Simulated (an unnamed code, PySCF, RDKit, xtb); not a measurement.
# C5H11Na: from the formula to a structure

Only the formula C5H11Na is given. Aim: find the structure of lowest free energy at 298.15 K, then its properties.

Plan: many cheap relaxations first (GFN2-xTB), then density-functional screening, relaxation at PBE0-D3(BJ)/def2-SVP, vibrations and a final energy. The numbers are computed, not measured.

4 further runs of the same task are left out: 4 set aside as unsound or not needed.

## (1) Possible bonding patterns

A program enumerates the bonding patterns with one Lewis structure each (two rings at most, one unusual centre or charged pair), with their diastereomers. O–O, O–halogen and N–halogen bonds and N–N–N chains are not drawn. That gives 19 candidates.

c039 [CH2+][Na-][C](C)(C)C; c052 [CH2+][Na-][CH2]CCC; c057 CCC[C@H](C)[Na]; c141 C[CH+][Na-][CH2]CC; c213 C[CH2][Na-][C+](C)C; c241 CC[C@H](C)[CH2][Na]; c287 CC(C)[C@H](C)[Na]; c294 CC[CH+][Na-][CH2]C; c378 CC[C](C)(C)[Na]; c455 CC(C)C[CH2][Na]; c490 CC[CH]([Na])CC; c527 CC(C)(C)[CH2][Na]; c620 CCC[CH+][Na-][CH3]; c645 [CH2+][Na-][CH2]C(C)C; c687 C[CH+][Na-][CH](C)C; c730 CCCC[CH2][Na]; c780 [CH3][Na-][CH+]C(C)C; c810 CC[C+](C)[Na-][CH3]; c944 [CH2+][Na-][C@H](C)CC.

Candidates are built by distance geometry, with a force field where one applies, in up to four conformers (letters a to d).

## (2) Search with GFN2-xTB

All 53 starts are relaxed the same way. One of them, c687a (enumerated, embedded by distance geometry and UFF), in full:

Input file start.xyz:

```xyz
17
c687a
C      2.294333     2.341062     0.034174
C      2.250667     1.041558     0.830626
C     -1.480307    -1.311157     0.973784
C     -1.538913    -2.258074    -0.202789
C     -2.685649    -0.355585     0.959167
Na     0.409640    -0.113190     0.966052
H      2.546965     3.182478     0.633012
H      1.351656     2.459250    -0.461980
H      3.128054     2.171705    -0.764721
H      3.153620     0.741975     1.420253
H     -1.527854    -1.930049     1.970589
H     -2.484465    -2.882301    -0.230683
H     -0.642337    -2.945773    -0.160137
H     -1.468985    -1.652648    -1.173075
H     -2.617284     0.342707     1.852200
H     -3.627169    -0.906424     1.031611
H     -2.675119     0.329599     0.051477
```

Started as:

```
$ xtb start.xyz --gfn 2 --opt
```

The log of the run, cut to the lines that bear on the results:

```text
* xtb version 6.7.1
[...]
          :  # basis functions                  35          :
[...]
          :  # electrons                        32          :
[...]
          :  Hamiltonian                  GFN2-xTB          :
[...]
          :  net charge                          0          :
          :  unpaired electrons                  0          :
[...]
   *** convergence criteria satisfied after 23 iterations ***
[...]
   *** GEOMETRY OPTIMIZATION CONVERGED AFTER 19 ITERATIONS ***
[...]
   *** convergence criteria satisfied after 4 iterations ***
[...]
         ::                     SUMMARY                     ::
         :::::::::::::::::::::::::::::::::::::::::::::::::::::
         :: total energy             -16.344816006260 Eh    ::
         :: gradient norm              0.000625603408 Eh/a0 ::
         :: HOMO-LUMO gap              0.158255186369 eV    ::
         ::.................................................::
         :: SCC energy               -16.574930054621 Eh    ::
         :: -> isotropic ES            0.041490866129 Eh    ::
         :: -> anisotropic ES          0.004680773491 Eh    ::
         :: -> anisotropic XC          0.012874899148 Eh    ::
         :: -> dispersion             -0.006901467551 Eh    ::
         :: repulsion energy           0.230114048361 Eh    ::
         :: add. restraining           0.000000000000 Eh    ::
         :: total charge               0.000000000000 e     ::
         :::::::::::::::::::::::::::::::::::::::::::::::::::::
[...]
        16        1.9105           -0.2895509              -7.8791 (HOMO)
        17        0.0895           -0.2837352              -7.7208 (LUMO)
[...]
          | TOTAL ENERGY              -16.344816006260 Eh   |
          | GRADIENT NORM               0.000625603408 Eh/α |
          | HOMO-LUMO GAP               0.158255186369 eV   |
           -------------------------------------------------
[...]
```

## (3) Distinct minima at GFN2-xTB

50 of the 53 relaxations converged. 50 distinct structures remain, the lowest 22 here:

| label | start | SMILES after | spin | energy (kcal/mol) |
| --- | --- | --- | --- | --- |
| c527a | drawn | CC(C)(C)[CH2][Na] | singlet | 0.0 |
| c241a | drawn | CC[C@H](C)[CH2][Na] | singlet | 2.6 |
| c378a | drawn | CC[C](C)(C)[Na] | singlet | 2.6 |
| c287b | drawn | CC(C)[C@H](C)[Na] | singlet | 2.7 |
| c490a | drawn | CC[CH]([Na])CC | singlet | 3.7 |
| c490b | drawn | CC[CH]([Na])CC | singlet | 3.7 |
| c455a | drawn | CC(C)C[CH2][Na] | singlet | 4.2 |
| c287a | drawn | CC(C)[C@H](C)[Na] | singlet | 4.2 |
| c730a | drawn | CCCC[CH2][Na] | singlet | 4.6 |
| c241c | drawn | CC[C@H](C)[CH2][Na] | singlet | 4.9 |
| c057a | drawn | CCC[C@H](C)[Na] | singlet | 4.9 |
| c730c | drawn | CCCC[CH2][Na] | singlet | 5.0 |
| c287c | drawn | CC(C)[C@H](C)[Na] | singlet | 5.3 |
| c455c | drawn | CC(C)C[CH2][Na] | singlet | 5.3 |
| c490c | drawn | CC[CH]([Na])CC | singlet | 5.3 |
| c378b | drawn | CC[C](C)(C)[Na] | singlet | 5.4 |
| c490d | drawn | CC[CH]([Na])CC | singlet | 5.6 |
| c241b | drawn | CC[C@H](C)[CH2][Na] | singlet | 5.6 |
| c730b | drawn | CCCC[CH2][Na] | singlet | 5.7 |
| c455b | drawn | CC(C)C[CH2][Na] | singlet | 6.2 |
| c057b | drawn | CCC[C@H](C)[Na] | singlet | 6.5 |
| c730d | drawn | CCCC[CH2][Na] | singlet | 6.7 |

## (4) Second filter: single points

A choice of the minima (the low ones first, few conformers of a pattern, up to a cap) and the lowest that fell apart get a single point at r2SCAN-D4/def2-SVP on the tight-binding geometry, and one at HF/STO-3G for comparison. The lowest singlets are also tried as triplets at the same geometry (label ending in t). Within 25 kcal/mol but not screened, among others: c287c, c490c, c490d, c241b, c730b, c455b, c730d, c455d, c057d, c057c. The first, c527a:

Input file input.yaml:

```yaml
crystal:
  periodic: [false, false, false]
  atoms:
    - {symbol: C, position_ang: [-0.327285, 1.358688, 0.124118]}
    - {symbol: C, position_ang: [-0.340455, -0.143081, 0.413214]}
    - {symbol: C, position_ang: [0.534920, -0.421201, 1.636535]}
    - {symbol: C, position_ang: [0.296755, -0.859893, -0.794436]}
    - {symbol: C, position_ang: [-1.759053, -0.644587, 0.633200]}
    - {symbol: Na, position_ang: [-2.662297, 0.448337, 2.463932]}
    - {symbol: H, position_ang: [-0.948838, 1.581169, -0.740691]}
    - {symbol: H, position_ang: [0.684111, 1.706098, -0.081963]}
    - {symbol: H, position_ang: [-0.715342, 1.920949, 0.978984]}
    - {symbol: H, position_ang: [0.526155, -1.483544, 1.871817]}
    - {symbol: H, position_ang: [0.166935, 0.126854, 2.509400]}
    - {symbol: H, position_ang: [1.564874, -0.118865, 1.453917]}
    - {symbol: H, position_ang: [1.314143, -0.510403, -0.972338]}
    - {symbol: H, position_ang: [0.328244, -1.933780, -0.620660]}
    - {symbol: H, position_ang: [-0.290422, -0.677876, -1.692520]}
    - {symbol: H, position_ang: [-2.325666, -0.480390, -0.291323]}
    - {symbol: H, position_ang: [-1.719015, -1.732662, 0.767281]}
basis:
  gaussian: {orbitals: def2-SVP}
hamiltonian: {xc: r2scan, dispersion: d4}
scf: {lower_state_search: off}
```

Started as:

```
$ dft run input.yaml --threads 2 --pin off --max-ram 4350MiB --events-out events.jsonl --progress --plain --runs-dir runs
```

The log of the run, cut to the lines that bear on the results:

```text
Warning: RAYON_NUM_THREADS=2 ignored (pool sized by the plan → 2); use --threads N
Functional definition: r2SCAN
  name "r2SCAN"
[...]
1603 factors; their error is unknown
[...]
mean field -9770.21273227 eV, -359.0486954230 hartree, gradient 4.3e-6 eV, S^2 0.000000; 0 other end points of the search recorded, 0 dependent functions left out
reference -9770.21275023 eV, -359.0486960830 hartree; 26, 26 occupied and 114, 114 virtual orbitals, 1603 factors
Total energy: -9770.31679346 eV, -359.0525196009 hartree
Checks for a lower state left out: stability, starts, cluster_reference, orbital_swaps, neighbouring_geometries, increment
```

It took 3.3 s on 2 threads of Arm Neoverse V2, shared host.

Relative energies in kcal/mol, each column from its lowest structure that stays in one piece:

| label | SMILES | spin | GFN2-xTB | HF/STO-3G | r2SCAN-D4/def2-SVP |
| --- | --- | --- | --- | --- | --- |
| c527a | CC(C)(C)[CH2][Na] | singlet | 0.0 | 1.8 | 0.0 |
| c241a | CC[C@H](C)[CH2][Na] | singlet | 2.6 | 3.6 | 1.7 |
| c455a | CC(C)C[CH2][Na] | singlet | 4.2 | 4.3 | 2.4 |
| c241c | CC[C@H](C)[CH2][Na] | singlet | 4.9 | 4.1 | 3.2 |
| c455c | CC(C)C[CH2][Na] | singlet | 5.3 | 3.9 | 3.4 |
| c287b | CC(C)[C@H](C)[Na] | singlet | 2.7 | 2.0 | 3.6 |
| c730c | CCCC[CH2][Na] | singlet | 5.0 | 4.2 | 3.7 |
| c730a | CCCC[CH2][Na] | singlet | 4.6 | 3.4 | 4.0 |
| c490a | CC[CH]([Na])CC | singlet | 3.7 | 1.8 | 4.8 |
| c490b | CC[CH]([Na])CC | singlet | 3.7 | 2.1 | 5.1 |
| c287a | CC(C)[C@H](C)[Na] | singlet | 4.2 | 3.0 | 5.7 |
| c378a | CC[C](C)(C)[Na] | singlet | 2.6 | 0.0 | 5.8 |
| c057a | CCC[C@H](C)[Na] | singlet | 4.9 | 2.5 | 6.1 |
| c057b | CCC[C@H](C)[Na] | singlet | 6.5 | 3.6 | 7.9 |
| c378b | CC[C](C)(C)[Na] | singlet | 5.4 | 2.2 | 8.3 |
| c527at | CC(C)(C)[CH2][Na] | triplet | – | – | 42.1 |
| c455at | CC(C)C[CH2][Na] | triplet | – | – | 43.7 |
| c241at | CC[C@H](C)[CH2][Na] | triplet | – | – | 44.7 |

## (5) Third filter: density-functional geometries

6 candidates are relaxed at PBE0-D3(BJ)/def2-SVP (chosen among the lowest in one piece). The first, c527a:

Edit input.yaml of step 4 so:

```diff
@@ -21,4 +21,10 @@
 basis:
-  gaussian: {orbitals: def2-SVP}
-hamiltonian: {xc: r2scan, dispersion: d4}
-scf: {lower_state_search: off}
+  gaussian:
+    orbitals: def2-SVP
+hamiltonian:
+  xc: pbe0
+  dispersion: d3bj
+scf:
+  lower_state_search: "off"
+relax:
+  f_tol: 0.003
```

Started as:

```
$ dft run input.yaml --threads 2 --pin off --max-ram 4350MiB --events-out events.jsonl --progress --plain --runs-dir runs
```

The log of the run, cut to the lines that bear on the results:

```text
Warning: RAYON_NUM_THREADS=2 ignored (pool sized by the plan → 2); use --threads N
[...]
Functional definition: PBE0
  name "PBE0"
[...]
1586 factors; integrals over basis functions are off by at most 3.6e-4 eV
[...]
mean field -9765.17438088 eV, -358.8635394246 hartree, gradient 4.7e-6 eV, S^2 0.000000; 0 other end points of the search recorded, 0 dependent functions left out
[...]
Atom 13 at     0.326866    -1.951850    -0.633083 Å, force    -0.000183     0.000191     0.000073 eV/Å
Atom 14 at    -0.290549    -0.682537    -1.711616 Å, force    -0.000070     0.000084     0.000100 eV/Å
Atom 15 at    -2.363361    -0.459978    -0.261072 Å, force    -0.000462     0.000276    -0.000637 eV/Å
Atom 16 at    -1.748766    -1.727036     0.810570 Å, force     0.000154    -0.000867     0.000497 eV/Å
Dipole moment:    -0.621800     0.422460     0.857808 e Å
Checks for a lower state left out: stability, starts, cluster_reference, orbital_swaps, neighbouring_geometries, increment
```

It took 22 s on 2 threads of Arm Neoverse V2, shared host.

Energy change by step (eV): 0.0000, -0.0472, -0.0508, -0.0511, -0.0511, -0.0511.

After the run. Bond lengths: C1–C2 1.531 Å, C2–C3 1.531 Å, C2–C4 1.541 Å, C2–C5 1.530 Å, C5–Na6 2.335 Å, C1–H7 1.102 Å, C1–H8 1.103 Å, C1–H9 1.105 Å, C3–H10 1.102 Å, C3–H11 1.105 Å, C3–H12 1.103 Å, C4–H13 1.105 Å, C4–H14 1.102 Å, C4–H15 1.102 Å, C5–H16 1.107 Å, C5–H17 1.107 Å. Some angles: C1–C2–C3 108.9°, C1–C2–C4 108.0°, C1–C2–C5 110.6°, C3–C2–C4 108.0°, C3–C2–C5 110.6°, C4–C2–C5 110.6°, C2–C5–Na6 113.8°, C2–C1–H7 110.9°, C2–C1–H8 112.0°, C2–C1–H9 111.0°.

## (6) Ranking at PBE0-D3(BJ)/def2-SVP

| label | spin | r2SCAN-D4/def2-SVP (kcal/mol) | PBE0-D3(BJ)/def2-SVP, relaxed (kcal/mol) | time |
| --- | --- | --- | --- | --- |
| c527a | singlet | 0.0 | 0.0 | 22 s |
| c241a | singlet | 1.7 | 0.9 | 27 s |
| c455a | singlet | 2.4 | 1.6 | 28 s |
| c241c | singlet | 3.2 | 2.5 | 25 s |
| c287b | singlet | 3.6 | 2.6 | 32 s |
| c455c | singlet | 3.4 | 2.6 | 28 s |

c527a: Bond lengths: C1–C2 1.531 Å, C2–C3 1.531 Å, C2–C4 1.541 Å, C2–C5 1.530 Å, C5–Na6 2.335 Å, C1–H7 1.102 Å, C1–H8 1.103 Å, C1–H9 1.105 Å, C3–H10 1.102 Å, C3–H11 1.105 Å, C3–H12 1.103 Å, C4–H13 1.105 Å, C4–H14 1.102 Å, C4–H15 1.102 Å, C5–H16 1.107 Å, C5–H17 1.107 Å. Some angles: C1–C2–C3 108.9°, C1–C2–C4 108.0°, C1–C2–C5 110.6°, C3–C2–C4 108.0°, C3–C2–C5 110.6°, C4–C2–C5 110.6°, C2–C5–Na6 113.8°, C2–C1–H7 110.9°, C2–C1–H8 112.0°, C2–C1–H9 111.0°.

c241a: Bond lengths: C1–C2 1.522 Å, C2–C3 1.532 Å, C3–C4 1.526 Å, C3–C5 1.521 Å, C5–Na6 2.342 Å, C1–H7 1.102 Å, C1–H8 1.101 Å, C1–H9 1.101 Å, C2–H10 1.104 Å, C2–H11 1.110 Å, C3–H12 1.115 Å, C4–H13 1.101 Å, C4–H14 1.108 Å, C4–H15 1.102 Å, C5–H16 1.106 Å, C5–H17 1.105 Å. Some angles: C1–C2–C3 115.9°, C2–C3–C4 111.5°, C2–C3–C5 111.7°, C4–C3–C5 111.8°, C3–C5–Na6 111.3°, C1–C2–H10 109.2°, C1–C2–H11 109.5°, C3–C2–H10 108.1°, C3–C2–H11 108.3°, C2–C1–H7 111.1°.

c455a: Bond lengths: C1–C2 1.523 Å, C2–C3 1.525 Å, C2–C4 1.534 Å, C4–C5 1.520 Å, C5–Na6 2.342 Å, C1–H7 1.101 Å, C1–H8 1.102 Å, C1–H9 1.103 Å, C2–H10 1.113 Å, C3–H11 1.102 Å, C3–H12 1.102 Å, C3–H13 1.103 Å, C4–H14 1.115 Å, C4–H15 1.106 Å, C5–H16 1.104 Å, C5–H17 1.105 Å. Some angles: C1–C2–C3 111.0°, C1–C2–C4 111.9°, C3–C2–C4 111.6°, C2–C4–C5 116.5°, C4–C5–Na6 112.3°, C1–C2–H10 107.6°, C3–C2–H10 107.5°, C4–C2–H10 107.0°, C2–C1–H7 111.3°, C2–C1–H8 111.8°.

c241c: Bond lengths: C1–C2 1.521 Å, C2–C3 1.538 Å, C3–C4 1.535 Å, C3–C5 1.526 Å, C5–Na6 2.336 Å, C1–H7 1.102 Å, C1–H8 1.101 Å, C1–H9 1.101 Å, C2–H10 1.105 Å, C2–H11 1.108 Å, C3–H12 1.107 Å, C4–H13 1.101 Å, C4–H14 1.105 Å, C4–H15 1.102 Å, C5–H16 1.107 Å, C5–H17 1.105 Å. Some angles: C1–C2–C3 115.4°, C2–C3–C4 110.5°, C2–C3–C5 113.7°, C4–C3–C5 112.5°, C3–C5–Na6 114.0°, C1–C2–H10 109.1°, C1–C2–H11 108.8°, C3–C2–H10 109.4°, C3–C2–H11 108.2°, C2–C1–H7 111.2°.

## (7) Harmonic analysis of the finalists

The lowest few in one piece go on as finalists (c287b, c455c drop out). Harmonic vibrations at PBE0-D3(BJ)/def2-SVP test each finalist and give the zero-point energy and the thermal terms. The first, c527a:

Input file input.yaml:

```yaml
crystal:
  periodic: [false, false, false]
  atoms:
    - symbol: C
      position_ang: [-0.310214, 1.362033, 0.118159]
    - symbol: C
      position_ang: [-0.322547, -0.141747, 0.406003]
    - symbol: C
      position_ang: [0.554445, -0.418477, 1.630247]
    - symbol: C
      position_ang: [0.304320, -0.863619, -0.802369]
    - symbol: C
      position_ang: [-1.751724, -0.632718, 0.645011]
    - symbol: Na
      position_ang: [-2.807185, 0.388907, 2.460608]
    - symbol: H
      position_ang: [-0.952583, 1.601866, -0.744649]
    - symbol: H
      position_ang: [0.705569, 1.731593, -0.103228]
    - symbol: H
      position_ang: [-0.691100, 1.933489, 0.983605]
    - symbol: H
      position_ang: [0.547869, -1.491060, 1.883481]
    - symbol: H
      position_ang: [0.185506, 0.132771, 2.513810]
    - symbol: H
      position_ang: [1.602581, -0.116514, 1.463981]
    - symbol: H
      position_ang: [1.338637, -0.529309, -1.000991]
    - symbol: H
      position_ang: [0.326866, -1.951850, -0.633083]
    - symbol: H
      position_ang: [-0.290549, -0.682537, -1.711616]
    - symbol: H
      position_ang: [-2.363361, -0.459978, -0.261072]
    - symbol: H
      position_ang: [-1.748766, -1.727036, 0.810570]
basis:
  gaussian:
    orbitals: def2-SVP
hamiltonian:
  xc: {name: PBE0}
  dispersion: d3bj
scf:
  lower_state_search: "off"
phonons: {}
```

Started as:

```
$ dft run input.yaml --threads 2 --pin off --max-ram 4350MiB --events-out events.jsonl --progress --plain --runs-dir runs
```

The log of the run, cut to the lines that bear on the results:

```text
Warning: RAYON_NUM_THREADS=2 ignored (pool sized by the plan → 2); use --threads N
Functional definition: PBE0
  name "PBE0"
[...]
1586 factors; integrals over basis functions are off by at most 3.7e-4 eV
[...]
mean field -9765.23055164 eV, -358.8656036618 hartree, gradient 4.6e-6 eV, S^2 0.000000; 0 other end points of the search recorded, 0 dependent functions left out
[...]
Atom 14 at    -0.290549    -0.682537    -1.711616 Å, force    -0.000126     0.000113     0.000137 eV/Å
Atom 15 at    -2.363361    -0.459978    -0.261072 Å, force    -0.000147     0.000379    -0.000688 eV/Å
Atom 16 at    -1.748766    -1.727036     0.810570 Å, force     0.000417    -0.000815     0.000470 eV/Å
Dipole moment:    -0.621796     0.422461     0.857807 e Å
[...]
Checks for a lower state left out: stability, starts, cluster_reference, orbital_swaps, neighbouring_geometries, increment
```

Run time: 5.7 min. Hardware: 2 threads of Arm Neoverse V2, shared host.

## (8) Thermal terms of the finalists

At 298.15 K and 1 atm, ideal gas, rigid rotor and harmonic oscillator:

| label | SMILES | spin | point group | lowest mode (cm⁻¹) | zero-point (kcal/mol) | G − E (kcal/mol) |
| --- | --- | --- | --- | --- | --- | --- |
| c527a | CC(C)(C)[CH2][Na] | singlet | Cs | 57 | 91.9 | 71.4 |
| c241a | CC[C@H](C)[CH2][Na] | singlet | C1 | 53 | 92.3 | 71.0 |
| c455a | CC(C)C[CH2][Na] | singlet | C1 | 57 | 92.4 | 71.3 |
| c241c | CC[C@H](C)[CH2][Na] | singlet | C1 | 56 | 92.6 | 71.4 |

Chiral structures get −RT ln 2 for their mirror image.

## (9) Energies at the top level

Each finalist gets a single point at CCSD(T)/def2-SVP + MP2/def2-TZVPP - MP2/def2-SVP.

c527a, CCSD(T)/def2-SVP:

Input file input.yaml:

```yaml
crystal:
  periodic: [false, false, false]
  atoms:
    - {symbol: C, position_ang: [-0.310214, 1.362033, 0.118159]}
    - {symbol: C, position_ang: [-0.322547, -0.141747, 0.406003]}
    - {symbol: C, position_ang: [0.554445, -0.418477, 1.630247]}
    - {symbol: C, position_ang: [0.304320, -0.863619, -0.802369]}
    - {symbol: C, position_ang: [-1.751724, -0.632718, 0.645011]}
    - {symbol: Na, position_ang: [-2.807185, 0.388907, 2.460608]}
    - {symbol: H, position_ang: [-0.952583, 1.601866, -0.744649]}
    - {symbol: H, position_ang: [0.705569, 1.731593, -0.103228]}
    - {symbol: H, position_ang: [-0.691100, 1.933489, 0.983605]}
    - {symbol: H, position_ang: [0.547869, -1.491060, 1.883481]}
    - {symbol: H, position_ang: [0.185506, 0.132771, 2.513810]}
    - {symbol: H, position_ang: [1.602581, -0.116514, 1.463981]}
    - {symbol: H, position_ang: [1.338637, -0.529309, -1.000991]}
    - {symbol: H, position_ang: [0.326866, -1.951850, -0.633083]}
    - {symbol: H, position_ang: [-0.290549, -0.682537, -1.711616]}
    - {symbol: H, position_ang: [-2.363361, -0.459978, -0.261072]}
    - {symbol: H, position_ang: [-1.748766, -1.727036, 0.810570]}
basis:
  gaussian: {orbitals: def2-SVP}
correlation: {method: ccsd_t, frozen_orbitals: {H: 0, Na: 1, C: 1}}
```

Started as:

```
$ dft run input.yaml --threads 2 --pin off --max-ram 4350MiB --events-out events.jsonl --progress --plain --runs-dir runs
```

The log of the run, cut to the lines that bear on the results:

```text
Warning: RAYON_NUM_THREADS=2 ignored (pool sized by the plan → 2); use --threads N
Functional definition: HF
  name "HF"
[...]
1443 factors; integrals over basis functions are off by at most 1.5e-3 eV
[...]
mean field -9723.94956688 eV, -357.3485554532 hartree, gradient 1.2e-6 eV, S^2 0.000000; 0 other end points of the search recorded, 0 dependent functions left out
6 core orbitals not correlated: weight in the atoms' cores, before any rotation towards them, 1.000 or more for the frozen orbitals, at most 0.000 for the correlated occupied ones
reference -9723.94956688 eV, -357.3485554532 hartree; 20, 20 occupied and 114, 114 virtual orbitals, 1443 factors
second order -20.48434111 eV of doubles, -0.00000000 eV of singles
cycle   1  -21.60948944 eV  change    -1.1e0 eV  update   1.0e-1
[...]
cycle  10  -22.29257532 eV  change    2.2e-5 eV  update   3.2e-5
perturbative correction -0.73129139 eV, -0.0268744629 hartree
Total energy: -9746.97343359 eV, -358.1946669487 hartree
```

It took 46 s on 2 threads of Arm Neoverse V2, shared host; peak memory 1.2 GiB.

## (10) c527a at MP2/def2-TZVPP

Input file input.yaml:

```yaml
crystal:
  periodic: [false, false, false]
  atoms:
    - symbol: C
      position_ang: [-0.310214, 1.362033, 0.118159]
    - symbol: C
      position_ang: [-0.322547, -0.141747, 0.406003]
    - symbol: C
      position_ang: [0.554445, -0.418477, 1.630247]
    - symbol: C
      position_ang: [0.304320, -0.863619, -0.802369]
    - symbol: C
      position_ang: [-1.751724, -0.632718, 0.645011]
    - symbol: Na
      position_ang: [-2.807185, 0.388907, 2.460608]
    - symbol: H
      position_ang: [-0.952583, 1.601866, -0.744649]
    - symbol: H
      position_ang: [0.705569, 1.731593, -0.103228]
    - symbol: H
      position_ang: [-0.691100, 1.933489, 0.983605]
    - symbol: H
      position_ang: [0.547869, -1.491060, 1.883481]
    - symbol: H
      position_ang: [0.185506, 0.132771, 2.513810]
    - symbol: H
      position_ang: [1.602581, -0.116514, 1.463981]
    - symbol: H
      position_ang: [1.338637, -0.529309, -1.000991]
    - symbol: H
      position_ang: [0.326866, -1.951850, -0.633083]
    - symbol: H
      position_ang: [-0.290549, -0.682537, -1.711616]
    - symbol: H
      position_ang: [-2.363361, -0.459978, -0.261072]
    - symbol: H
      position_ang: [-1.748766, -1.727036, 0.810570]
basis:
  gaussian:
    orbitals: def2-TZVPP
correlation:
  method: mp2
  frozen_orbitals: {H: 0, Na: 1, C: 1}
```

Started as:

```
$ dft run input.yaml --threads 2 --pin off --max-ram 4350MiB --events-out events.jsonl --progress --plain --runs-dir runs
```

The log of the run, cut to the lines that bear on the results:

```text
Warning: RAYON_NUM_THREADS=2 ignored (pool sized by the plan → 2); use --threads N
Functional definition: HF
  name "HF"
[...]
2069 factors; integrals over basis functions are off by at most 1.1e-3 eV
[...]
mean field -9731.26904882 eV, -357.6175414529 hartree, gradient 7.0e-6 eV, S^2 0.000000; 0 other end points of the search recorded, 0 dependent functions left out
6 core orbitals not correlated: weight in the atoms' cores, before any rotation towards them, 1.000 or more for the frozen orbitals, at most 0.000 for the correlated occupied ones
reference -9731.26904882 eV, -357.6175414529 hartree; 20, 20 occupied and 315, 315 virtual orbitals, 2069 factors
second order -29.40848644 eV of doubles, -0.00000000 eV of singles
Total energy: -9760.67753526 eV, -358.6982833958 hartree
```

It took 14 s on 2 threads of Arm Neoverse V2, shared host; peak memory 1.3 GiB.

[end of part 1 of 2]
